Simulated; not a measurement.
# SrLi: one candidate structure, part 3 of 3

Where does SrLi go from the start given, FeO type (R-3m, No. 166)?

DFT PBE, scalar-relativistic, plane waves, PAW. The steps go on from the part before.

## 5. Relaxation repeated

input.yaml

```yaml
crystal:
  lattice:
    - [2.0256300188, 1.1694980366, 5.7442561882]
    - [-2.0256300188, 1.1694980366, 5.7442561882]
    - [0.0, -2.3389960732, 5.7442561882]
  atoms:
    - { symbol: Li, position: [0.5, 0.5, 0.5] }
    - { symbol: Sr, position: [0.0, 0.0, 0.0] }
basis:
  ecutwfc: 420
kpoints:
  mp_grid: { grid: [18, 18, 18] }
hamiltonian:
  xc: pbe
scf:
  occupations: { method: gaussian, width: 0.1 }
output:
  forces: true
  stress: true
  eigenvalues: true
  write_density: true
  write_potential: true
  elf: true
  volumetric_format: npy
relax:
  adjacent_minimum: "off"
  f_tol: 0.01
  max_steps: 80
  cell: { stress_tol: 0.05 }
```

Command:

```sh
dft run input.yaml --threads 1 --pin off --max-ram 2560MiB --backend cpu --events-out ev --progress --plain --runs-dir out
```

Standard output:

```text
Warning: RAYON_NUM_THREADS=1 ignored (pool sized by the plan → 1); use --threads N
basis.fft_grid_basis auto: the FFT boxes are laid along the combinations [[1, -1, 0], [0, 1, 0], [0, -1, 1]] of the cell's own vectors, 4.051, 6.202 and 4.051 Å long. The dense box has 30×45×30 points. Along the cell's own vectors, as sized, it would have 45×45×45, 2.25 times as many. Of the 12 symmetry operations that the crystal satisfies within crystal.symmetry.tolerance (time reversal apart; of a slab, those that keep its plane) the dense box along the cell's own vectors carries 12, and the one as laid loses 8 of those. basis.fft_grid_basis: typed keeps the cell's own vectors: state it where this run's energies or levels are differenced outside the engine with another run's, or held beside a run that keeps those vectors. Those combinations have planes normal to reciprocal vector 3, as the cell's own vectors have. Each planar average written beside output.write_density, output.write_potential has a row for each plane of the box: 30. The volumetric files lie along those combinations, not along the cell's own vectors: a cube or XSF file states them, and fields.json those of NumPy files.
Engine: dft, aarch64-unknown-linux-gnu
Pseudopotentials: kind: paw
Pseudopotential: Li, paw, valence charge 3, recommended cutoff 420 eV (normal), Li.paw
Pseudopotential: Sr, paw, valence charge 10, recommended cutoff 420 eV (normal), Sr.paw
Functional definition: PBE
  parameter kappa = 0.804
  parameter beta = 0.06672455060314922
  exchange = pbe_x(kappa = kappa, mu = beta*pi^2/3)
  correlation = pbe_c(beta = beta)
Crystal: 2 atoms, lattice volume = 81.648 Å³
Basis set: ecut = 420 eV, 1585 PW (Γ), FFT grids on a1−a2, a2, −a2+a3, exchange–correlation on 60×90×60 points (8 copies of the dense FFT grid, shifted against one another)
Bands: 11, of which v1, the nominal top of the filled ones, is band 7 counted from 1 (6 counted from 0)
Symmetry: 12 space group operations
Space group: R-3m (ITA 166), of the structure as read, at distance tolerance 4.3e-5 Å
k-points: 580 of 5832
Non-local potential: Li, projectors of the file, l = 0: 3, l = 1: 2, l = 2: 1
Non-local potential: Sr, projectors of the file, l = 0: 3, l = 1: 2, l = 2: 2
PAW form: soft (Blöchl's): semilocal exchange-correlation on the pseudo side does not see the compensation charge
PAW one-centre angular grid: Li, 110 points (default); XC on 64 Gauss nodes
PAW one-centre angular grid: Sr, 110 points (default); XC on 64 Gauss nodes
Initial density: superposition of atomic densities (neutral atoms: chi_scale 0, normalization atom), corrected by the library's trained network
Initial wavefunctions: pseudopotential atomic-orbital guess
Functional: x = pbe(κ = 0.804, μ = 0.2195149727645171), c = pbe(β = 0.06672455060314922)
SCF iter   1: F=—  HF=-3748.596699 eV  |F-HF|=—  |Δ(HF+E_count)|=         —  Δρ=1.01e-3  dr2=1.72e-3  ethr=1.77e-3  ⟨swp⟩=6.8  Hψ=51468  notcnv=0
preconditioner: auto → Kerker (q_TF=auto, 2.009 Å⁻¹)  [metal: Δε(μ)=0.001 eV  Ē_g=3.124 eV  σ=0.100 eV  W_gap=0.01  n_scr=14 (ndim 8)  ℏωp=7.1 eV  f_vac=0.000  D(μ)=1.88/eV (n_scr^D=14)]
SCF iter   2: F=—  HF=-3748.597395 eV  |F-HF|=—  |Δ(HF+E_count)|=   6.97e-4  Δρ=6.17e-4  dr2=4.42e-4  ethr=1.32e-5  ⟨swp⟩=2.1  Hψ=13390  notcnv=0
SCF iter   3: F=—  HF=-3748.597554 eV  |F-HF|=—  |Δ(HF+E_count)|=   1.59e-4  Δρ=2.50e-4  dr2=1.30e-4  ethr=3.40e-6  ⟨swp⟩=1.0  Hψ=6373  notcnv=0
SCF iter   4: F=—  HF=-3748.597572 eV  |F-HF|=—  |Δ(HF+E_count)|=   1.78e-5  Δρ=1.04e-4  dr2=2.54e-5  ethr=1.00e-6  ⟨swp⟩=1.0  Hψ=6373  notcnv=0
SCF iter   5: F=—  HF=-3748.597569 eV  |F-HF|=—  |Δ(HF+E_count)|=   3.12e-6  Δρ=3.90e-5  dr2=4.62e-6  ethr=1.95e-7  ⟨swp⟩=1.2  Hψ=6504  notcnv=0
SCF iter   6: F=—  HF=-3748.597568 eV  |F-HF|=—  |Δ(HF+E_count)|=   9.78e-7  Δρ=1.75e-5  dr2=1.00e-6  ethr=3.55e-8  ⟨swp⟩=1.1  Hψ=6433  notcnv=0
SCF iter   7: F=-3748.597568 eV  HF=-3748.597568 eV  |F-HF|=5.69e-8  |Δ(HF+E_count)|=   2.64e-7  Δρ=4.95e-6  dr2=7.67e-8  ethr=7.69e-10  ⟨swp⟩=8.9  Hψ=44902  notcnv=0
SCF 1 converged in 7 iterations: F = -3748.597568 eV  dr2 = 7.67e-8
relax step   1: F+E_penalty+E_count = -3748.59756769 eV  Δ(F+E_penalty+E_count) = +0.000e0 eV  max|allowed force component| = 1.788e-29 eV/Å  Δτ_max = 0.0000 Å  P = -0.010 GPa  Ω = 81.648 Å³  (7 SCF iters, dr2 threshold 1.00e-7 eV, accepted)
Initial density: handed on by an earlier stage of this run
Initial wavefunctions: pseudopotential atomic-orbital guess (no wavefunctions were taken with the density)
iter 1 solved again at ethr=2.28e-6 eV; its pass at ethr=3.10e-3 eV (dr2=2.97e-4 eV) is discarded
SCF iter   1: F=—  HF=-3748.597566 eV  |F-HF|=—  |Δ(HF+E_count)|=         —  Δρ=4.91e-6  dr2=8.76e-8  ethr=2.28e-6  ⟨swp⟩=3.5  Hψ=70814  notcnv=0
eigensolver tolerance schedule: the retry pair's looser diagonalisation over-reported the residual by 3388.78 of it (diagonalisation noise at an unbounded share of the residual, at the tolerance the schedule requests for it); recorded, not acted on — ethr = c·dr2/N_el stays at c = 1.0e-1
preconditioner: auto → Kerker (q_TF=auto, 2.009 Å⁻¹)  [metal: Δε(μ)=0.002 eV  Ē_g=3.124 eV  σ=0.100 eV  W_gap=0.01  n_scr=14 (ndim 8)  ℏωp=7.1 eV  f_vac=0.000  D(μ)=1.89/eV (n_scr^D=14)]
SCF iter   2: F=—  HF=-3748.597568 eV  |F-HF|=—  |Δ(HF+E_count)|=   2.15e-6  Δρ=3.37e-6  dr2=3.37e-8  ethr=6.74e-10  ⟨swp⟩=2.9  Hψ=12224  notcnv=0
SCF iter   3: F=—  HF=-3748.597568 eV  |F-HF|=—  |Δ(HF+E_count)|=   8.79e-9  Δρ=1.20e-6  dr2=2.59e-9  ethr=2.59e-10  ⟨swp⟩=1.9  Hψ=7065  notcnv=0
SCF iter   4: F=—  HF=-3748.597568 eV  |F-HF|=—  |Δ(HF+E_count)|=  6.47e-10  Δρ=7.78e-7  dr2=3.57e-10  ethr=1.99e-11  ⟨swp⟩=1.9  Hψ=7150  notcnv=0
SCF iter   5: F=—  HF=-3748.597568 eV  |F-HF|=—  |Δ(HF+E_count)|=  7.82e-11  Δρ=1.46e-7  dr2=2.12e-11  ethr=2.75e-12  ⟨swp⟩=2.3  Hψ=9355  notcnv=0
SCF iter   6: F=-3748.597568 eV  HF=-3748.597568 eV  |F-HF|=2.27e-12  |Δ(HF+E_count)|=    0.00e0  Δρ=9.87e-8  dr2=5.35e-12  ethr=1.00e-12  ⟨swp⟩=6.7  Hψ=29416  notcnv=0
SCF 2 converged in 6 iterations: F = -3748.597568 eV  dr2 = 5.35e-12
relax step   2: F+E_penalty+E_count = -3748.59756772 eV  Δ(F+E_penalty+E_count) = -3.571e-8 eV  max|allowed force component| = 1.630e-29 eV/Å  Δτ_max = 0.0000 Å  P = -0.010 GPa  Ω = 81.648 Å³  stress off target by 4.37e-2 GPa  SCF on the basis re-selected at this cell (its energy is not comparable with the rows above)  (6 SCF iters)
basis re-selected at this cell: Δ(F+E_penalty+E_count) = -3.571e-8 eV, ΔP = -0.000 GPa vs the last step (what re-selecting the basis moved, of the pressure what is left beyond the Pulay correction that the steps carried, after the strain that the cell walked since its last selection, with what the two solves' SCF thresholds leave and, on support functions, any second-order correction that the steps lacked; it is no measure of the basis error at this ecutwfc). This SCF's stress stands 4.37e-2 GPa from its target on what of the cell is left free (relax.cell.stress_tol is 5.00e-2 GPa) and its largest allowed force component is 1.63e-29 eV/Å (relax.f_tol is 1.00e-2 eV/Å): within both
SCF converged after 6 iterations
Free energy (F): -3748.597568 eV
Harris-Foulkes:  -3748.597568 eV  (|F-HF|=2.27e-12)
Internal energy: -3748.588115 eV  (E = F + TS)
E sigma→0 (E₀):  -3748.592842 eV
Entropy (-TS):   -0.009452 eV (-4.726 meV/atom)
Fermi energy:    3.488328 eV
--- Per-component energies (eV) ---
  E_band       = -236.695935
  E_kinetic    = 262.467481
  E_local      = -965.898503  (includes V_loc(G=0)·N_el)
  E_nonlocal   = 169.558590
  E_hartree    = 261.188223
  E_xc         = -181.033859
  E_vxc        = -171.875314  (∫ρ·V_xc dr)
  E_paw        = -2715.704672  (= ΣΔE_a)
  E_vpaw       = -53.324605  (= ΣTr[D̂ρ^β])
  E_aug_tail   = 0.000012  (compensation charges beyond the density's cutoff)
  E_ewald      = -579.165387
  E_smearing   = -0.009452  (= −TS)
  E_closure    = 0.000000  (closes the sum)
  Σ components = -3748.597568   (vs F -3748.597568, Δ=0.00e0)
--- Forces (eV/Å), atoms counted from 1 ---
  atom   1  Li     0.00000000     0.00000000     0.00000000
  atom   2  Sr     0.00000000     0.00000000     0.00000000
  max |Σ_I F_I| component: 3.47e-29 eV/Å
--- Stress (GPa, compression-positive) ---
        0.006986       0.000000       0.000000
        0.000000       0.006986       0.000000
        0.000000       0.000000      -0.043740
  P = ⅓ Tr σ = -0.0099 GPa (-0.099 kbar)
--- Band table (eV; the first three rows and the last of 580) ---
  k-point 0: bands = ["-43.7188", "-33.0180", "-15.0106", "-14.8962", "-14.8962", "-0.0238", "3.5116", "4.2107", "6.0852", "6.0852", "7.6431"]
  k-point 1: bands = ["-43.7188", "-33.0174", "-15.0095", "-14.9041", "-14.8980", "0.0234", "3.5362", "4.2153", "5.9918", "6.1347", "7.5860"]
  k-point 2: bands = ["-43.7188", "-33.0158", "-15.0063", "-14.9268", "-14.9032", "0.1630", "3.5978", "4.2407", "5.7466", "6.2821", "7.4340"]
  k-point 579: bands = ["-43.7188", "-33.0180", "-15.0136", "-14.8962", "-14.8962", "0.7023", "1.6749", "5.4695", "6.0080", "6.0080", "7.6759"]
--- Relaxed structure (1 steps of the walk, 1 accepted, 1 SCFs on fresh bases) ---
  F+E_penalty+E_count = -3748.59756772 eV   max|allowed force component| = 1.630e-29 eV/Å   (the final SCF, on the basis selected at the relaxed cell)
  cell:  # Å, volume = 81.6478 Å³
    - [2.025630018771623, 1.1694980366163834, 5.7442561882]
    - [-2.025630018771623, 1.1694980366163834, 5.7442561882]
    - [0.0, -2.338996073232767, 5.7442561882]
  atoms:
    - { symbol: Li, position: [0.5000000000000001, 0.5000000000000001, 0.5000000000000001] }
    - { symbol: Sr, position: [0.0, 0.0, 0.0] }
```

It took 72 s on 1 thread of Arm Neoverse V1, shared host; peak memory 0.78 GiB.

The steps of the relaxation:

| step | energy from step 1 (eV/cell) | largest force component (eV/Å) | pressure (GPa) | volume (Å³) |
| --- | --- | --- | --- | --- |
| 1 | 0.0000 | 0.0000 | -0.01 | 81.65 |
| 2 | 0.0000 | 0.0000 | -0.01 | 81.65 |

Step 1 is the start. Step 2 repeats the geometry before it on a plane-wave basis chosen anew for that cell, so its energy need not be comparable with the rows above.

Lengths and angles in the start's conventional setting:

|  | before | after | change |
| --- | --- | --- | --- |
| a (Å) | 4.051 | 4.051 | 0.0 % |
| b (Å) | 4.051 | 4.051 | 0.0 % |
| c (Å) | 17.233 | 17.233 | 0.0 % |
| volume (Å³/atom) | 40.82 | 40.82 | 0.0 % |
| shortest distance (Å) | 3.704 | 3.704 | 0.0 % |
| space group (0.01 Å) | R-3m | R-3m | same |

The run keeps the 12 symmetry operations of the start, so it could not have lowered the symmetry.

The maps below are laid out on this run's own conventional cell (a, b, c = 4.051, 4.051, 17.233 Å).

Density in a lattice plane of the grid's cell (edges 4.05 and 17.23 Å, at 0.000 of the third edge), which holds Li and Sr.

Ten even steps from ' ' (0.03 e/Å³) to '@' (8.80 e/Å³):
```
..          
            
            
            
            
            
            
            
            
@@          
            
            
            
            
            
            
            
            
..          
..::      ::
```
Columns run along the first of these edges and rows up along the second, over one cell in 6 and 20 even steps from the bottom left corner. Atoms in the plane (fractional): Li at (0.00, 0.50), Sr at (0.00, 0.00).

ELF in the same plane.

Ten even steps from '0' (0.00) to '9' (0.96):
```
850415
014641
554245
555355
443234
420102
521312
751015
015451
913531
015451
751015
521312
420102
443234
555355
554245
014641
851405
081218
```
Columns run along the first of these edges and rows up along the second, over one cell in 6 and 20 even steps from the bottom left corner. Atoms in the plane (fractional): Li at (0.00, 0.50), Sr at (0.00, 0.00).

Both are smooth fields of the valence electrons: close to the nuclei they are not physical.

Maxima of ELF outside the ion cores: 0.73 between the atoms, 1.7 Å from Li.

## 6. Results

This closing draws on all 3 parts. Changes of volume or cell count from the first structure of part 1.

Formation energies count from the elements, computed with the same settings in runs not shown here.

| quantity | value |
| --- | --- |
| cell (conventional) | a = 4.051 Å, b = 4.051 Å, c = 17.233 Å, α = 90.00°, β = 90.00°, γ = 120.00° |
| space group | R-3m (No. 166) |
| volume | 40.82 Å³/atom |
| gap on the mesh | none (metal) |
| formation energy from the elements | +0.157 eV/atom |

**Reading.** The space group stayed R-3m, and from the first guess the volume went from 23.95 to 40.82 Å³/atom. The formation energy of +0.16 eV/atom is positive, so the elements lie lower than this structure; another structure of the compound can lie lower.
